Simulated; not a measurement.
# CH6BNS, SMILES CNBS: energies of removing a hydrogen

Program: an electronic-structure code through its Python package.

`ch6bns.xyz`
```text
10

C    -1.02590    0.45370   -0.41510
N    -0.70150   -0.39950    0.66570
B     0.77970   -0.34250    0.89030
S     2.09340   -0.96190   -0.40510
H    -0.60140    0.17780   -1.40310
H    -2.17660    0.48400   -0.55970
H    -0.76320    1.55020   -0.18690
H    -0.89750   -1.35790    0.37770
H     1.23000    0.03720    1.99070
H     2.14600    0.30770   -0.95160
```

Typed at the interpreter:
```pycon
>>> import dft
>>> def total_energy(molecule, charge=0, unpaired=0):
...     calc = (
...         molecule.calculation()
...         .basis(gaussian="def2-SVPD")
...         .functional("b3lyp")
...     )
...     if charge:
...         calc = calc.charge(charge)
...     if unpaired:
...         calc = calc.spin("collinear", total=unpaired)
...     report = calc.run(threads=1).report
...     if report["published_state_doubts"]:
...         print("  doubts:", report["published_state_doubts"])
...     return report["free_energy_ev"]
...
>>> def without(molecule, index):
...     rest = dft.Crystal.molecule()
...     for i, site in enumerate(molecule.cartesian_sites):
...         if i != index:
...             rest = rest.atom(site.symbol, site.position_ang)
...     return rest
...
>>> molecule = dft.Crystal.molecule_from_extxyz("ch6bns.xyz")
>>> whole = total_energy(molecule, 0)
>>> hydrogen = total_energy(dft.Crystal.molecule().atom("H", (0, 0, 0)), 0, 1)
>>> print(f"E(molecule) = {whole:.5f} eV, E(H) = {hydrogen:.5f} eV")
E(molecule) = -14131.52321 eV, E(H) = -13.63995 eV
>>> for index in [6, 7, 8]:
...     radical = total_energy(without(molecule, index), 0, 1)
...     print(f"H{index}: homolysis {96.485332 * (radical + hydrogen - whole):.1f} kJ/mol")
...     anion = total_energy(without(molecule, index), -1)
...     print(f"H{index}: loss of a proton {96.485332 * (anion - whole):.1f} kJ/mol")
...
H6: homolysis 459.0 kJ/mol
H6: loss of a proton 1704.8 kJ/mol
H7: homolysis 385.0 kJ/mol
H7: loss of a proton 1539.5 kJ/mol
H8: homolysis 430.5 kJ/mol
H8: loss of a proton 1716.4 kJ/mol
```

Notes:
- Total energies depend on the basis set; only differences at equal settings carry meaning.
- The geometry is a force-field or estimated start, not a minimum of this method, and the basis set is short of its limit. All parts are taken at fixed geometry, without zero-point energy.
- b3lyp holds the VWN-RPA fit, as in Gaussian; the form of ORCA and Turbomole is b3lyp5.
- Timing: 40 s on 1 thread of Arm Neoverse V1, with other jobs on the host, peak memory 0.37 GiB.
